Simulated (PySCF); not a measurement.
# C₇H₁₁Cl: runs on many settings, part 3 of 3

PySCF 2.14.0. Atoms count from 0. Earlier steps stand in the parts before.

## 6. Spin-spin couplings: B97-D/cc-pVDZ

Job settings and geometry (Å):

```
{"job": {"kind": "j", "xc": "B97-D", "basis": "cc-pVDZ"}, "charge": 0, "multiplicity": 1}
C      2.078613    -0.468589    -0.433100
C      0.689741    -0.162798     0.062829
C      0.514482     0.714074     1.274997
C      0.035676     1.185273    -0.067154
C     -1.434478     0.985342    -0.362239
C     -1.717916    -0.462723     0.060686
C     -0.393081    -1.206980    -0.119464
Cl    -0.314138    -1.885553    -1.781448
H      2.068418    -0.691092    -1.497842
H      2.488116    -1.329507     0.093933
H      2.731928     0.383980    -0.265187
H      1.408565     1.170457     1.673180
H     -0.205566     0.450929     2.033049
H      0.536718     2.013324    -0.545930
H     -2.069461     1.692062     0.173337
H     -1.609060     1.109472    -1.432375
H     -2.016316    -0.508352     1.108768
H     -2.513017    -0.913964    -0.529942
H     -0.289027    -2.066105     0.546438
```

With the program's defaults for keys left out, this is: B97-D/cc-pVDZ indirect spin-spin coupling, non-relativistic, gas phase.

The program printed:

```text
coarse grid: 16048 points
cycle   1  E = -733.2657568320  dE =  8.626e-01  |g| = 5.469e-01  |ddm| = 8.437e+00
cycle   2  E = -733.1839263511  dE =  8.183e-02  |g| = 7.874e-01  |ddm| = 2.823e+00
cycle   3  E = -733.3520106806  dE = -1.681e-01  |g| = 9.377e-02  |ddm| = 1.538e+00
cycle   4  E = -733.3540182380  dE = -2.008e-03  |g| = 3.226e-02  |ddm| = 2.232e-01
cycle   5  E = -733.3542617565  dE = -2.435e-04  |g| = 1.041e-02  |ddm| = 6.825e-02
cycle   6  E = -733.3542853062  dE = -2.355e-05  |g| = 4.133e-03  |ddm| = 2.161e-02
cycle   7  E = -733.3542895400  dE = -4.234e-06  |g| = 7.850e-04  |ddm| = 7.203e-03
final grid: 149296 points
cycle   8  E = -733.3595791424  dE = -8.461e-05  |g| = 7.957e-03  |ddm| = 1.016e-01
cycle   9  E = -733.3595473518  dE =  3.179e-05  |g| = 1.331e-02  |ddm| = 4.356e-02
cycle  10  E = -733.3595958056  dE = -4.845e-05  |g| = 1.798e-03  |ddm| = 2.696e-02
cycle  11  E = -733.3595966263  dE = -8.207e-07  |g| = 2.659e-04  |ddm| = 3.492e-03
cycle  12  E = -733.3595966425  dE = -1.620e-08  |g| = 1.122e-04  |ddm| = 6.139e-04
cycle  13  E = -733.3595966455  dE = -3.075e-09  |g| = 2.563e-05  |ddm| = 2.243e-04
cycle  14  E = -733.3595966457  dE = -1.683e-10  |g| = 6.723e-06  |ddm| = 5.492e-05
converged SCF energy = -733.3595966457

Indirect spin-spin couplings (Hz)
  i      j    bonds     total        FC       PSO       DSO        SD
  0 C    1 C    1     61.781    62.189    -0.701     0.293         -
  0 C    2 C    2     -0.519    -0.379    -0.144     0.004         -
  0 C    3 C    2      0.191     0.305    -0.122     0.009         -
  0 C    4 C    3      0.750     0.774     0.031    -0.054         -
  0 C    5 C    3      1.953     1.966     0.049    -0.061         -
  0 C    6 C    2      0.240     0.336    -0.142     0.046         -
  0 C    8 H    1    132.042   130.559     0.630     0.853         -
  0 C    9 H    1    129.652   128.062     0.778     0.812         -
  0 C   10 H    1    128.918   127.306     0.798     0.814         -
  0 C   11 H    3      3.776     3.712    -0.041     0.105         -
  0 C   12 H    3      0.911     1.035     0.233    -0.358         -
  0 C   13 H    3      2.280     2.229     0.002     0.049         -
  0 C   16 H    4     -0.270    -0.188     0.210    -0.293         -
  0 C   17 H    4      0.239     0.354     0.213    -0.328         -
  0 C   18 H    3      0.406     0.367     0.053    -0.014         -
  1 C    2 C    1     25.143    25.582    -0.731     0.292         -
  1 C    3 C    1     25.163    25.834    -0.993     0.322         -
  1 C    4 C    2      1.785     1.875    -0.150     0.060         -
  1 C    5 C    2      1.756     1.807    -0.133     0.082         -
  1 C    6 C    1     63.917    64.918    -1.372     0.371         -
  1 C    8 H    2     -2.644    -2.780    -0.015     0.152         -
  1 C    9 H    2     -3.185    -3.252    -0.055     0.122         -
  1 C   10 H    2     -2.570    -2.668     0.003     0.095         -
  1 C   11 H    2     -0.156    -0.286     0.187    -0.058         -
  1 C   12 H    2     -0.117    -0.239     0.208    -0.086         -
  1 C   13 H    2      0.686     0.664     0.122    -0.100         -
  1 C   14 H    3      5.189     5.320     0.209    -0.339         -
  1 C   15 H    3      0.043     0.052     0.055    -0.064         -
  1 C   16 H    3      0.202     0.174     0.042    -0.013         -
  1 C   17 H    3      3.870     3.968     0.216    -0.314         -
  1 C   18 H    2      0.145     0.111    -0.132     0.166         -
  2 C    3 C    1     26.986    27.435    -0.709     0.259         -
  2 C    4 C    2     -0.951    -0.878    -0.088     0.015         -
  2 C    5 C    3      0.548     0.481     0.026     0.041         -
  2 C    6 C    2      0.843     0.875    -0.081     0.049         -
  2 C    8 H    3      6.148     6.310     0.225    -0.387         -
  2 C    9 H    3      0.884     0.928     0.042    -0.086         -
  2 C   10 H    3      1.815     1.715    -0.027     0.127         -
  2 C   11 H    1    156.765   155.278     0.496     0.991         -
  2 C   12 H    1    156.499   154.996     0.447     1.055         -
  2 C   13 H    2      0.244     0.268     0.201    -0.225         -
  2 C   14 H    3      1.940     1.932     0.046    -0.037         -
  2 C   15 H    3      5.537     5.695     0.277    -0.435         -
  2 C   16 H    4      0.783     0.668    -0.120     0.235         -
  2 C   17 H    4      0.283     0.371     0.286    -0.373         -
  2 C   18 H    3      1.164     1.138     0.018     0.007         -
  3 C    4 C    1     62.160    62.516    -0.639     0.284         -
  3 C    5 C    2     -0.218    -0.153    -0.130     0.066         -
  3 C    6 C    2      0.961     1.066    -0.181     0.075         -
  3 C    8 H    3      0.813     0.833     0.009    -0.029         -
  3 C    9 H    3      5.842     6.000     0.214    -0.372         -
  3 C   10 H    3      1.114     1.008    -0.020     0.126         -
  3 C   11 H    2      0.316     0.264     0.209    -0.157         -
  3 C   12 H    2     -0.271    -0.365     0.257    -0.162         -
  3 C   13 H    1    155.191   153.740     0.240     1.211         -
  3 C   14 H    2     -0.909    -0.939     0.032    -0.002         -
  3 C   15 H    2     -0.942    -0.952    -0.069     0.078         -
  3 C   16 H    3      0.110     0.108     0.072    -0.070         -
  3 C   17 H    3      4.922     5.013     0.258    -0.349         -
  3 C   18 H    3      4.605     4.754     0.216    -0.364         -
  4 C    5 C    1     48.793    48.791    -0.257     0.259         -
  4 C    6 C    2      0.939     1.055    -0.191     0.076         -
  4 C   11 H    3      2.385     2.517     0.265    -0.397         -
  4 C   12 H    3      3.032     2.972    -0.067     0.127         -
  4 C   13 H    2      2.140     2.205     0.070    -0.135         -
  4 C   14 H    1    136.892   135.371     0.538     0.982         -
  4 C   15 H    1    137.904   136.378     0.504     1.023         -
  4 C   16 H    2     -1.061    -1.087     0.049    -0.023         -
  4 C   17 H    2     -0.601    -0.670     0.106    -0.037         -
  4 C   18 H    3      4.615     4.724     0.265    -0.374         -
  5 C    6 C    1     50.863    51.390    -0.836     0.308         -
  5 C    8 H    4     -0.190    -0.114     0.139    -0.215         -
  5 C   10 H    4      0.198     0.279     0.231    -0.312         -
  5 C   11 H    4     -0.318    -0.234     0.275    -0.359         -
  5 C   12 H    4      0.746     0.616    -0.227     0.357         -
  5 C   13 H    3      4.149     4.277     0.282    -0.411         -
  5 C   14 H    2      0.409     0.361     0.095    -0.048         -
  5 C   15 H    2     -1.936    -1.973     0.032     0.004         -
  5 C   16 H    1    134.065   132.441     0.553     1.071         -
  5 C   17 H    1    137.387   135.920     0.404     1.063         -
  5 C   18 H    2      1.327     1.353    -0.040     0.015         -
  6 C    8 H    3      1.484     1.413    -0.056     0.127         -
  6 C    9 H    3      0.886     0.837    -0.103     0.152         -
  6 C   10 H    3      5.205     5.285     0.237    -0.318         -
  6 C   11 H    3      2.381     2.430     0.280    -0.330         -
  6 C   12 H    3      2.272     2.033    -0.010     0.249         -
  6 C   13 H    3      1.215     1.329     0.222    -0.336         -
  6 C   14 H    3      5.867     5.971     0.218    -0.322         -
  6 C   15 H    3     -0.116    -0.085    -0.050     0.019         -
  6 C   16 H    2      2.888     2.755    -0.004     0.137         -
  6 C   17 H    2     -3.302    -3.374    -0.030     0.102         -
  6 C   18 H    1    153.300   152.383    -0.414     1.331         -
  8 H    9 H    2     -8.109    -7.915     1.883    -2.078         -
  8 H   10 H    2     -8.972    -8.717     1.881    -2.136         -
  8 H   11 H    4     -0.412    -0.066     0.991    -1.336         -
  8 H   12 H    4      0.433     0.946     1.268    -1.781         -
  8 H   13 H    4      0.208     0.117     0.014     0.077         -
  8 H   14 H    5     -0.255     0.100     0.857    -1.212         -
  8 H   16 H    5     -0.371     0.047     0.921    -1.340         -
  8 H   17 H    5     -0.483    -0.044     0.589    -1.028         -
  8 H   18 H    4     -0.326    -0.109     0.520    -0.738         -
  9 H   10 H    2     -8.482    -8.149     1.937    -2.270         -
  9 H   12 H    4     -0.256    -0.018     0.585    -0.824         -
  9 H   13 H    4     -0.795    -0.386     1.037    -1.446         -
  9 H   14 H    5      0.468     0.850     0.982    -1.365         -
  9 H   15 H    5     -0.294     0.073     0.847    -1.213         -
  9 H   16 H    5     -0.202     0.019     0.592    -0.812         -
  9 H   17 H    5     -0.346     0.060     0.814    -1.220         -
  9 H   18 H    4      0.455     0.030    -0.590     1.015         -
 10 H   11 H    4      0.494    -0.086    -1.132     1.712         -
 10 H   12 H    4     -0.513    -0.103     1.009    -1.419         -
 10 H   13 H    4      0.618     0.197    -0.746     1.166         -
 10 H   14 H    5     -0.156     0.135     0.797    -1.088         -
 10 H   16 H    5     -0.371    -0.040     0.881    -1.212         -
 10 H   18 H    4     -0.647    -0.280     1.007    -1.373         -
 11 H   12 H    2     -5.868    -5.379     1.990    -2.478         -
 11 H   13 H    3      4.642     4.543     0.174    -0.076         -
 11 H   14 H    4     -0.556    -0.217     0.794    -1.133         -
 11 H   15 H    4     -0.268     0.227     1.261    -1.756         -
 11 H   17 H    5     -0.796    -0.282     1.263    -1.776         -
 11 H   18 H    4     -0.413    -0.156     0.776    -1.033         -
 12 H   13 H    3      1.172     1.924     1.678    -2.430         -
 12 H   14 H    4      0.300     0.087    -0.360     0.573         -
 12 H   15 H    4     -1.044    -0.551     1.185    -1.677         -
 12 H   16 H    5      0.320    -0.610    -2.003     2.933         -
 12 H   17 H    5     -0.595    -0.334     0.794    -1.056         -
 12 H   18 H    4      0.506     0.146    -0.388     0.748         -
 13 H   14 H    3      0.189     0.444     0.649    -0.904         -
 13 H   15 H    3      2.717     2.591     0.034     0.091         -
 13 H   16 H    4     -0.820    -0.275     1.275    -1.820         -
 13 H   17 H    4     -0.385     0.100     1.224    -1.709         -
 13 H   18 H    4     -0.540     0.083     1.392    -2.015         -
 14 H   15 H    2     -9.405    -9.113     1.671    -1.963         -
 14 H   16 H    3      4.375     4.110    -0.181     0.445         -
 14 H   17 H    3      0.122     0.351     0.785    -1.013         -
 14 H   18 H    4     -0.781    -0.346     1.159    -1.594         -
 15 H   16 H    3      6.191     6.939     1.610    -2.358         -
 15 H   17 H    3      4.943     4.565    -0.185     0.563         -
 15 H   18 H    4     -0.722    -0.133     1.222    -1.811         -
 16 H   17 H    2    -11.833   -11.686     1.579    -1.726         -
 16 H   18 H    3      3.515     3.067    -0.262     0.710         -
 17 H   18 H    3      0.109     0.216     0.677    -0.784         -
```

Wall time 68 s (1 thread of Arm Neoverse N1, shared host); peak memory 0.68 GiB.

The basis is not made for couplings: without tight functions at the nuclei these values are rough.

Key values: J(C2,H11) 156.8 Hz, J(C2,H12) 156.5 Hz, J(C3,H13) 155.2 Hz (means over like pairs).

## 7. Side by side: NMR shifts

Shifts (ppm) of some atoms, chosen among heavy atoms and hydrogens apart, with basis size and wall time:

```csv
run,C6,C1,C3,C0,C2,H13,H12,functions,time
PBE0/pcSseg-1,72.8,33.1,28.4,20.9,16.9,1.17,0.22,198,63 s
WP04/ANO-RCC-VDZP,76.0,34.0,27.2,19.4,14.8,1.32,0.37,171,1.7 min
```

## 8. Side by side: spin-spin couplings

Couplings (Hz), each a mean over the pairs like the one named, with basis size and wall time:

```csv
run,C3–H13,C2–H11,C2–H12,C6–H18,C5–H17,C4–H14,C4–H15,functions,time
KT2/IGLO-II,163.7,155.4,153.9,153.4,132.0,126.5,124.4,255,1.9 min
B97-D/cc-pVDZ,155.2,156.8,156.5,153.3,137.4,136.9,137.9,171,68 s
```

## 9. Results

The summary covers parts 1 to 3.

| quantity | value |
| --- | --- |
| ¹³C shifts against TMS (PBE0/pcSseg-1) | 72.8, 36.9, 33.1, 29.3, 28.4, 20.9, 16.9 ppm |
| ¹H shifts against TMS (PBE0/pcSseg-1, means over atoms taken as alike) | 4.22, 2.34, 1.89, 1.75, 1.72, 1.46, 1.17, 0.38, 0.22 ppm |
| ³⁵Cl shifts against HCl (PBE0/pcSseg-1) | 156 ppm |
| lowest singlet (PBE0/def2-SVPD) | 7.17 eV (173 nm), f = 0.010 |
| brightest single state of those computed | state 4, 7.56 eV, f = 0.030 |
| lowest triplet | 6.61 eV |
| largest coupling of the table (KT2/IGLO-II) | ¹J(C,H) C3–H13, 163.7 Hz |
| range of the shift of C6 | 72.8 to 76.0 ppm |
| range of J(C3,H13), mean over like pairs | 155.2 to 163.7 Hz |

Single values in the summary come from the first run of each kind that ended normally (PBE0/pcSseg-1; PBE0/def2-SVPD; KT2/IGLO-II), which need not be the best level. The most deshielded carbon is C6 (sp3 CH bonded to Cl), at 72.8 ppm: deshielded by the electronegative neighbour. H18 (hydrogen on an sp3 CH bonded to Cl) lies farthest downfield among hydrogen, at 4.22 ppm; its carbon carries Cl, hence the downfield position. At PBE0/pcSseg-1: Shielding is most anisotropic at Cl7 (span 453 ppm, paramagnetic term -354 ppm). The first singlet state (HOMO→LUMO 0.58, HOMO→LUMO+1 0.21) lies at 7.17 eV and is weak; of the 6 states computed, the strongest absorption comes from state 4 at 7.56 eV. The lowest triplet lies 0.55 eV below the lowest singlet (triplets in Tamm-Dancoff, singlets in full TDDFT). Of the pairs tabulated at KT2/IGLO-II, C3–H13 couples most strongly (163.7 Hz; Fermi contact 162.4 Hz). Couplings across rotatable bonds belong to this one conformer; where others are populated, the observed values are averages. Among the atoms with a shift in every run: Across the 2 runs the shift of C6 moves most, between 72.8 (PBE0/pcSseg-1) and 76.0 ppm (WP04/ANO-RCC-VDZP). The coupling C3–H13, as a mean over pairs of its kind, runs from 155.2 Hz (B97-D/cc-pVDZ) to 163.7 Hz (KT2/IGLO-II). Couplings from bases without tight functions are rough.
